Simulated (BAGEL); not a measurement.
# CH6B2O (SMILES BCOB) at HF/3-21G (density fitting with qzvpp-jkfit)

Aim: the vertical singlet–triplet gap of CH6B2O at HF/3-21G (density fitting with qzvpp-jkfit), from 2 runs. 

The results are computed with BAGEL 1.2.2.

**1. The system as given**

CH6B2O has 10 atoms, charge 0, and is taken as a singlet. SMILES: `BCOB`. The shape is that of a GFN2-xTB optimisation. This is one conformer, not always the lowest.

Bond lengths: B1–C2 1.569 Å, C2–O3 1.421 Å, O3–B4 1.319 Å, B1–H5 1.167 Å, B1–H6 1.166 Å, C2–H7 1.101 Å, C2–H8 1.099 Å, B4–H9 1.173 Å, B4–H10 1.185 Å. Some angles: B1–C2–O3 116.6°, C2–O3–B4 124.4°, B1–C2–H7 108.0°, B1–C2–H8 110.8°, O3–C2–H7 109.4°, O3–C2–H8 106.2°, C2–B1–H5 117.8°, C2–B1–H6 120.8°, O3–B4–H9 115.4°, O3–B4–H10 122.9°.

**2. The energy at HF/3-21G (density fitting with qzvpp-jkfit)**

Input file job.json:

```json
{ "bagel": [

{
  "title": "molecule",
  "basis": "3-21g",
  "df_basis": "qzvpp-jkfit",
  "angstrom": true,
  "geometry": [
    { "atom": "B", "xyz": [      -0.714780,      -1.414140,       0.043980 ] },
    { "atom": "C", "xyz": [      -0.610500,       0.028570,      -0.564410 ] },
    { "atom": "O", "xyz": [       0.685350,       0.610680,      -0.600540 ] },
    { "atom": "B", "xyz": [       1.292280,       1.143570,       0.442450 ] },
    { "atom": "H", "xyz": [      -1.758260,      -1.936750,       0.031720 ] },
    { "atom": "H", "xyz": [       0.222690,      -1.940870,       0.495890 ] },
    { "atom": "H", "xyz": [      -1.290830,       0.685870,      -0.000880 ] },
    { "atom": "H", "xyz": [      -0.982530,       0.044050,      -1.598000 ] },
    { "atom": "H", "xyz": [       2.369850,       1.559220,       0.238780 ] },
    { "atom": "H", "xyz": [       0.786720,       1.219780,       1.511010 ] }
  ]
},

{ "title": "hf" },

{ "title": "print", "file": "orbitals.molden", "orbitals": true }

]}
```

Command:

```
$ BAGEL_NUM_THREADS=1 BAGEL job.json > job.out
```

The program printed:

```text
* using 1 threads per process

  ===============================================================
  ===============================================================

  *** Geometry ***

  { "atom" : "B", "xyz" : [     -1.350738,     -2.672337,      0.083110 ] },
  { "atom" : "C", "xyz" : [     -1.153678,      0.053989,     -1.066580 ] },
  { "atom" : "O", "xyz" : [      1.295124,      1.154018,     -1.134856 ] },
  { "atom" : "B", "xyz" : [      2.442055,      2.161034,      0.836109 ] },
  { "atom" : "H", "xyz" : [     -3.322630,     -3.659927,      0.059942 ] },
  { "atom" : "H", "xyz" : [      0.420823,     -3.667713,      0.937096 ] },
  { "atom" : "H", "xyz" : [     -2.439315,      1.296106,     -0.001663 ] },
  { "atom" : "H", "xyz" : [     -1.856713,      0.083242,     -3.019782 ] },
  { "atom" : "H", "xyz" : [      4.478367,      2.946499,      0.451229 ] },
  { "atom" : "H", "xyz" : [      1.486685,      2.305050,      2.855395 ] },

  Number of auxiliary basis functions:      410

  Since a DF basis is specified, we compute 2- and 3-index integrals:
    o Being stored without compression. Storage requirement is 0.008 GB

  Number of basis functions:       48
  Number of electrons      :       30

    * METHOD: MOLECULE                             0.11

  *** RHF ***

  === Nuclear Repulsion ===
   102.9602261903

      * DIIS with orbital gradients will be used.

  === RHF iteration (3-21g) ===
      0       -164.57941019          0.02158953           0.02
      1       -164.64634295          0.01255779           0.02
      2       -164.66801925          0.00226649           0.02
      3       -164.66920983          0.00021034           0.02
      4       -164.66922710          0.00006649           0.02
      5       -164.66922841          0.00001611           0.02
      6       -164.66922853          0.00000442           0.02
      7       -164.66922854          0.00000101           0.02
      8       -164.66922854          0.00000032           0.02
      9       -164.66922854          0.00000015           0.02
     10       -164.66922854          0.00000004           0.02
     11       -164.66922854          0.00000001           0.02
     12       -164.66922854          0.00000000           0.02
    * SCF iteration converged.

    * Permanent dipole moment:
           (    0.810231,     0.270264,    -0.071985) a.u.

    * METHOD: HF                                   0.32

    * METHOD: PRINT                                0.00

  ===============================================================
```

Run time: 0.6 s. Hardware: 1 thread of Arm Neoverse V2, shared host; peak memory 0.081 GiB.

**3. The triplet, same level**

Input file input.json:

```json
{ "bagel": [

{
  "title": "molecule",
  "basis": "3-21g",
  "df_basis": "qzvpp-jkfit",
  "angstrom": true,
  "geometry": [
    { "atom": "B", "xyz": [      -0.714780,      -1.414140,       0.043980 ] },
    { "atom": "C", "xyz": [      -0.610500,       0.028570,      -0.564410 ] },
    { "atom": "O", "xyz": [       0.685350,       0.610680,      -0.600540 ] },
    { "atom": "B", "xyz": [       1.292280,       1.143570,       0.442450 ] },
    { "atom": "H", "xyz": [      -1.758260,      -1.936750,       0.031720 ] },
    { "atom": "H", "xyz": [       0.222690,      -1.940870,       0.495890 ] },
    { "atom": "H", "xyz": [      -1.290830,       0.685870,      -0.000880 ] },
    { "atom": "H", "xyz": [      -0.982530,       0.044050,      -1.598000 ] },
    { "atom": "H", "xyz": [       2.369850,       1.559220,       0.238780 ] },
    { "atom": "H", "xyz": [       0.786720,       1.219780,       1.511010 ] }
  ]
},

{
  "title": "uhf",
  "nopen": 2
},

{
  "title": "print",
  "file": "orbitals.molden",
  "orbitals": true
}

]}
```

Command:

```
$ BAGEL_NUM_THREADS=1 BAGEL input.json > input.out
```

The program printed:

```text
* using 1 threads per process

  ===============================================================
  ===============================================================

  *** Geometry ***

  { "atom" : "B", "xyz" : [     -1.350738,     -2.672337,      0.083110 ] },
  { "atom" : "C", "xyz" : [     -1.153678,      0.053989,     -1.066580 ] },
  { "atom" : "O", "xyz" : [      1.295124,      1.154018,     -1.134856 ] },
  { "atom" : "B", "xyz" : [      2.442055,      2.161034,      0.836109 ] },
  { "atom" : "H", "xyz" : [     -3.322630,     -3.659927,      0.059942 ] },
  { "atom" : "H", "xyz" : [      0.420823,     -3.667713,      0.937096 ] },
  { "atom" : "H", "xyz" : [     -2.439315,      1.296106,     -0.001663 ] },
  { "atom" : "H", "xyz" : [     -1.856713,      0.083242,     -3.019782 ] },
  { "atom" : "H", "xyz" : [      4.478367,      2.946499,      0.451229 ] },
  { "atom" : "H", "xyz" : [      1.486685,      2.305050,      2.855395 ] },

  Number of auxiliary basis functions:      410

  Since a DF basis is specified, we compute 2- and 3-index integrals:
    o Being stored without compression. Storage requirement is 0.008 GB

  Number of basis functions:       48
  Number of electrons      :       30

    * METHOD: MOLECULE                             0.11

  *** Open-shell HF ***

  === Nuclear Repulsion ===
   102.9602261903

      * DIIS with orbital gradients will be used.

  === UHF iteration (3-21g) ===
      0       -164.35957396          0.03868748           0.04
      1       -164.44074087          0.02167809           0.04
      2       -164.45692778          0.01511885           0.04
      3       -164.46588612          0.00240474           0.04
      4       -164.46788601          0.00108825           0.04
      5       -164.46837037          0.00057582           0.04
      6       -164.46854901          0.00027674           0.04
      7       -164.46859261          0.00015726           0.04
      8       -164.46861227          0.00007428           0.04
      9       -164.46861626          0.00003908           0.04
     10       -164.46861714          0.00002687           0.04
     11       -164.46861745          0.00001563           0.04
     12       -164.46861762          0.00001135           0.04
     13       -164.46861772          0.00000812           0.04
     14       -164.46861778          0.00000621           0.04
     15       -164.46861782          0.00000415           0.04
     16       -164.46861784          0.00000270           0.04
     17       -164.46861784          0.00000200           0.04
     18       -164.46861784          0.00000125           0.04
     19       -164.46861785          0.00000082           0.04
     20       -164.46861785          0.00000056           0.04
     21       -164.46861785          0.00000040           0.04
     22       -164.46861785          0.00000028           0.04
     23       -164.46861785          0.00000021           0.04
     24       -164.46861785          0.00000015           0.04
     25       -164.46861785          0.00000009           0.04
     26       -164.46861785          0.00000006           0.04
     27       -164.46861785          0.00000004           0.04
     28       -164.46861785          0.00000003           0.04
     29       -164.46861785          0.00000002           0.04
     30       -164.46861785          0.00000001           0.04
     31       -164.46861785          0.00000001           0.04
    * SCF iteration converged.

    * S^2 (UHF) is 2.0121

    * Permanent dipole moment:
           (    0.354772,    -1.172432,     0.252054) a.u.

    * METHOD: UHF                                  1.32

    * METHOD: PRINT                                0.00

  ===============================================================
```

Run time: 1.6 s. Hardware: 1 thread of Arm Neoverse V2, shared host; peak memory 0.081 GiB.

**4. Summary of results**

Level: HF/3-21G (density fitting with qzvpp-jkfit).

| quantity | value |
| --- | --- |
| singlet: total energy | -164.66923 Eh |
| singlet: dipole moment | 2.18 D |
| singlet: HOMO energy | -11.80 eV |
| singlet: LUMO energy | 2.22 eV |
| singlet: HOMO–LUMO gap | 14.02 eV |
| triplet: total energy | -164.46862 Eh |
| triplet: dipole moment | 3.18 D |
| triplet: ⟨S²⟩ | 2.012 |
| vertical energy of the triplet above the singlet | 5.459 eV |

In words: At this shape the triplet lies 5.46 eV (126 kcal/mol) above the singlet.
